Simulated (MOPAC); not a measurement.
**CH4ClSb (SMILES [CH3][SbH][Cl]): PM3**

What is the vertical ionisation energy of CH4ClSb at PM3? 

The results are computed with MOPAC 23.2.5.

7 further runs of the same task are left out: 7 set aside as unsound or not needed.

## Step 1: Starting point

CH4ClSb has 7 atoms, charge 0, and is taken as a singlet. As SMILES, `[CH3][SbH][Cl]`. Geometry: optimised at PM3.

Bond lengths: C1–Sb2 2.154 Å, Sb2–Cl3 2.335 Å, C1–H4 1.089 Å, C1–H5 1.089 Å, C1–H6 1.088 Å, Sb2–H7 1.700 Å. Angles: C1–Sb2–Cl3 94.6°, C1–Sb2–H7 93.9°, Cl3–Sb2–H7 94.2°, Sb2–C1–H4 110.4°, Sb2–C1–H5 108.9°, Sb2–C1–H6 109.4°, H4–C1–H5 109.2°, H4–C1–H6 109.6°, H5–C1–H6 109.5°.

## Step 2: The harmonic vibrations at PM3

Contents of mol.mop:

```
THERMO(200,600,200) FORCE SINGLET PM3 AUX(PRECISION=6) THREADS=1
CH4ClSb charge 0
[CH3][SbH][Cl]
C -0.722197 1 0.511841 1 -0.111781 1
Sb 0.399207 1 -1.313132 1 -0.340741 1
Cl 1.438895 1 -1.156979 1 1.744145 1
H -0.173965 1 1.217929 1 0.509530 1
H -1.674940 1 0.282843 1 0.362458 1
H -0.900913 1 0.950642 1 -1.091514 1
H 1.675121 1 -0.560031 1 -1.173508 1
```

Command:

```console
mopac mol.mop
```

mol.out:

```text
MOPAC v23.2.5
PM3 CALCULATION RESULTS
[...]
           Empirical Formula: C H4 Sb Cl  =     7 atoms
      MOLECULAR POINT GROUP   :   C1
[...]
 DIPOLE           X         Y         Z       TOTAL
 POINT-CHG.     0.511    -3.892     1.042     4.061
 HYBRID        -1.276     0.325    -1.275     1.833
 SUM           -0.766    -3.566    -0.234     3.655
          GRADIENT NORM =   0.00480
[...]
          ZERO POINT ENERGY      28.828 KCAL/MOL
[...]
 FREQUENCY            74.86         C 1 -- H 6         +33.7% (800.7%)      0.1%
[...]
 FREQUENCY           133.02         C 1 -- Sb2         +30.2% (524.0%)      3.7%
[...]
 FREQUENCY          2708.15         Sb2 -- H 7        +100.0% (100.0%)    100.0%
[...]
 FREQUENCY          3162.25         C 1 -- H 4         +52.0% ( 74.3%)     97.5%
[...]
 FREQUENCY          3164.68         C 1 -- H 6         +66.6% ( 84.0%)     99.1%
[...]
 FREQUENCY          3236.43         C 1 -- H 5         +35.2% ( 57.2%)     97.7%
[...]
   TEMP. (K)   PARTITION FUNCTION   H.O.F.    ENTHALPY  HEAT CAPACITY ENTROPY
                                   KCAL/MOL   CAL/MOLE    CAL/K/MOL  CAL/K/MOL
 298.00  VIB.     0.1084D+02                  1591.3421    10.4722    10.0766
         ROT.     0.1225D+06                   888.2803     2.9808    26.2624
         INT.     0.1328D+07                  2479.6224    13.4530    36.3390
         TRA.     0.2205D+28                  1480.4672     4.9680    41.3539
         TOT.                       -6.814    3960.0896    18.4210    77.6928
 200.00  VIB.     0.4466D+01                   721.0778     7.1785     6.5791
         ROT.     0.6734D+05                   596.1613     2.9808    25.0737
[...]
           FORCE CONSTANT IN CARTESIAN COORDINATES (Millidynes/A)
    ATOM   CHEMICAL       X               Y               Z
   NUMBER   SYMBOL  FORCE CONSTANT  FORCE CONSTANT  FORCE CONSTANT
      1       C        4.951093        7.949808        7.927958
      2      Sb        2.995624        2.530449        4.695292
      3      Cl        0.116807        2.166529        0.096923
      4       H        1.124909        3.919890        1.800037
      5       H        1.046032        0.648180        5.160659
      6       H        1.063730        4.076060        1.695930
      7       H        0.199547        0.205782        4.272986
[...]
 * JOB ENDED NORMALLY *
[...]
```

Wall time 0.1 s (1 thread of Arm Neoverse V2, shared host).

## Step 3: The doublet cation: a single-point energy at PM3

Contents of ch4clsb.mop:

```
DISP UHF 1SCF CHARGE=1 PM3 AUX(PRECISION=6) T=10M THREADS=1
CH4ClSb

C     -0.722197 1     0.511841 1    -0.111781 1
Sb     0.399207 1    -1.313132 1    -0.340741 1
Cl     1.438895 1    -1.156979 1     1.744145 1
H     -0.173965 1     1.217929 1     0.509530 1
H     -1.674940 1     0.282843 1     0.362458 1
H     -0.900913 1     0.950642 1    -1.091514 1
H      1.675121 1    -0.560031 1    -1.173508 1
```

Command:

```console
mopac ch4clsb.mop
```

ch4clsb.out:

```text
MOPAC v23.2.5
PM3 CALCULATION RESULTS

 *  PM3        - The PM3 Hamiltonian to be used
 *  UHF        - UNRESTRICTED HARTREE-FOCK CALCULATION
 *
 *
 *
 *                 CHARGE ON SYSTEM = +1
 *
 *
 *
 *  1SCF       - DO 1 SCF AND THEN STOP
 *  THREADS=1  - MULTI-THREADING NOT USED
 *  AUX        - OUTPUT AUXILIARY INFORMATION
 *  DISP       - PRINT DISPERSION AND HYDROGEN BOND ENERGIES
DISP UHF 1SCF CHARGE=1 PM3 AUX(PRECISION=6) T=10M THREADS=1
 CH4ClSb

   ATOM   CHEMICAL          X               Y               Z
  NUMBER   SYMBOL      (ANGSTROMS)     (ANGSTROMS)     (ANGSTROMS)

     1       C         -0.72219700  *   0.51184100  *  -0.11178100  *
     2      Sb          0.39920700  *  -1.31313200  *  -0.34074100  *
     3      Cl          1.43889500  *  -1.15697900  *   1.74414500  *
     4       H         -0.17396500  *   1.21792900  *   0.50953000  *
     5       H         -1.67494000  *   0.28284300  *   0.36245800  *
     6       H         -0.90091300  *   0.95064200  *  -1.09151400  *
     7       H          1.67512100  *  -0.56003100  *  -1.17350800  *

          CARTESIAN COORDINATES

    NO.       ATOM           X           Y           Z

     1         C         -0.7222      0.5118     -0.1118
     2        Sb          0.3992     -1.3131     -0.3407
     3        Cl          1.4389     -1.1570      1.7441
     4         H         -0.1740      1.2179      0.5095
     5         H         -1.6749      0.2828      0.3625
     6         H         -0.9009      0.9506     -1.0915
     7         H          1.6751     -0.5600     -1.1735

           Empirical Formula: C H4 Sb Cl  =     7 atoms

      MOLECULAR POINT GROUP   :   C1

          UHF CALCULATION, NO. OF ALPHA ELECTRONS =   10
                           NO. OF BETA  ELECTRONS =    9

 -------------------------------------------------------------------------------
 DISP UHF 1SCF CHARGE=1 PM3 AUX(PRECISION=6) T=10M THREADS=1
 CH4ClSb

     1SCF WAS SPECIFIED, SO BFGS WAS NOT USED
     SCF FIELD WAS ACHIEVED

                              PM3 CALCULATION

          FINAL HEAT OF FORMATION =        227.14513 KCAL/MOL =     950.37523 KJ/MOL

          TOTAL ENERGY            =     -14718.44418 KCAL/MOL = ELECTRONIC ENERGY + CORE-CORE REPULSION
          ENERGY OF ATOMS         =      14945.58931 KCAL/MOL
                              SUM =        227.14513 KCAL/MOL
          DISPERSION ENERGY       =          0.00000 KCAL/MOL
                              SUM =        227.14513 KCAL/MOL = FINAL HEAT OF FORMATION

          TOTAL ENERGY            =       -638.25215 EV
          ELECTRONIC ENERGY       =      -1454.85728 EV
          CORE-CORE REPULSION     =        816.60513 EV
          COSMO AREA              =        120.25 SQUARE ANGSTROMS
          COSMO VOLUME            =        112.06 CUBIC ANGSTROMS

          IONIZATION POTENTIAL    =         16.097306 EV
          ALPHA SOMO LUMO (EV)    =        -16.097 -7.124
          BETA  SOMO LUMO (EV)    =        -16.115 -9.932
          NO. OF ALPHA ELECTRONS  =         10
          NO. OF BETA  ELECTRONS  =          9
          MOLECULAR WEIGHT        =        173.2456         POINT GROUP:  C1

          MOLECULAR DIMENSIONS (Angstroms)

            Atom       Atom       Distance
            H     6   Cl     3     4.23766
            H     7    H     5     3.57101
            H     4   Sb     2     2.26275

          SCF CALCULATIONS        =          1

          WALL-CLOCK TIME         =      0.008 SECONDS
          COMPUTATION TIME        =      0.008 SECONDS

   ATOM   CHEMICAL          X               Y               Z
  NUMBER   SYMBOL      (ANGSTROMS)     (ANGSTROMS)     (ANGSTROMS)

     1       C         -0.72219700  *   0.51184100  *  -0.11178100  *
     2      Sb          0.39920700  *  -1.31313200  *  -0.34074100  *
     3      Cl          1.43889500  *  -1.15697900  *   1.74414500  *
     4       H         -0.17396500  *   1.21792900  *   0.50953000  *
     5       H         -1.67494000  *   0.28284300  *   0.36245800  *
     6       H         -0.90091300  *   0.95064200  *  -1.09151400  *
     7       H          1.67512100  *  -0.56003100  *  -1.17350800  *

                             CARTESIAN COORDINATES

   1    C       -0.722197000     0.511841000    -0.111781000
   2   Sb        0.399207000    -1.313132000    -0.340741000
   3   Cl        1.438895000    -1.156979000     1.744145000
   4    H       -0.173965000     1.217929000     0.509530000
   5    H       -1.674940000     0.282843000     0.362458000
   6    H       -0.900913000     0.950642000    -1.091514000
   7    H        1.675121000    -0.560031000    -1.173508000

           Empirical Formula: C H4 Sb Cl  =     7 atoms

      MOLECULAR POINT GROUP   :   C1

          ALPHA EIGENVALUES
 -61.74855 -42.66204 -31.98137 -19.73073 -19.35680 -18.22795 -17.64201 -17.25140
 -16.76299 -16.09731  -7.12442  -6.53288  -5.94395  -0.93405  -0.76967  -0.72009

           BETA EIGENVALUES
 -59.66849 -42.52242 -31.88243 -19.35732 -19.28100 -17.57586 -17.47957 -16.51285
 -16.11525  -9.93153  -7.00136  -5.69824  -4.95900  -0.87863  -0.73106  -0.69264

              NET ATOMIC CHARGES AND DIPOLE CONTRIBUTIONS

  ATOM NO.   TYPE          CHARGE      No. of ELECS.   s-Pop       p-Pop
    1          C          -0.282593        4.2826     1.20125     3.08134
    2         Sb           0.801712        4.1983     1.93167     2.26662
    3         Cl           0.193055        6.8069     1.98331     4.82363
    4          H           0.092411        0.9076     0.90759
    5          H           0.098947        0.9011     0.90105
    6          H           0.103005        0.8970     0.89699
    7          H          -0.006537        1.0065     1.00654
 DIPOLE           X         Y         Z       TOTAL
 POINT-CHG.    -0.011    -0.315    -0.136     0.343
 HYBRID         0.117     1.298    -0.290     1.335
 SUM            0.106     0.983    -0.426     1.077

          ATOMIC ORBITAL ELECTRON POPULATIONS

     Atom    s        px        py        pz
    1  C   1.20125   1.05022   0.95397   1.07715
    2 Sb   1.93167   0.74192   0.90987   0.61483
    3 Cl   1.98331   1.63831   1.58084   1.60448
    4  H   0.90759
    5  H   0.90105
    6  H   0.89699
    7  H   1.00654

                    (SZ)    =    0.500000
                    (S**2)  =    0.810613

          ATOMIC ORBITAL SPIN POPULATIONS

    Atom   Total    s     px     py     pz
         Atomic
    1  C  0.0832  0.008  0.011  0.060  0.004
    2 Sb -0.1090  0.022 -0.095  0.032 -0.067
    3 Cl  0.6511  0.001  0.255  0.404 -0.009
    4  H  0.0045  0.005
    5  H -0.0091 -0.009
    6  H -0.0015 -0.002
    7  H  0.3809  0.381

 *                    *
 * JOB ENDED NORMALLY *
 *                    *

 TOTAL JOB TIME:             0.02 SECONDS

 == MOPAC DONE ==
```

It took 0.04 s on 1 thread of Arm Neoverse V2, shared host.

## Step 4: Results

Level: PM3.

```
                                          quantity           value
                     run 2, PM3: heat of formation   -6.8 kcal/mol
            run 2, PM3: lowest harmonic wavenumber         75 cm⁻¹
           run 2, PM3: highest harmonic wavenumber       3236 cm⁻¹
                     run 2, PM3: zero-point energy    120.6 kJ/mol
                      doublet cation: total energy    -23.45533 Eh
        doublet cation: HOMO energy (over α and β)       -16.10 eV
        doublet cation: LUMO energy (over α and β)        -9.93 eV
                 doublet cation: heat of formation  227.1 kcal/mol
                              doublet cation: ⟨S²⟩           0.811
vertical ionisation energy (to the doublet cation)       10.145 eV
```

Removing an electron at fixed nuclei costs 10.15 eV (979 kJ/mol). All 15 modes (run 2, PM3) are real, so the shape is a minimum at this level.
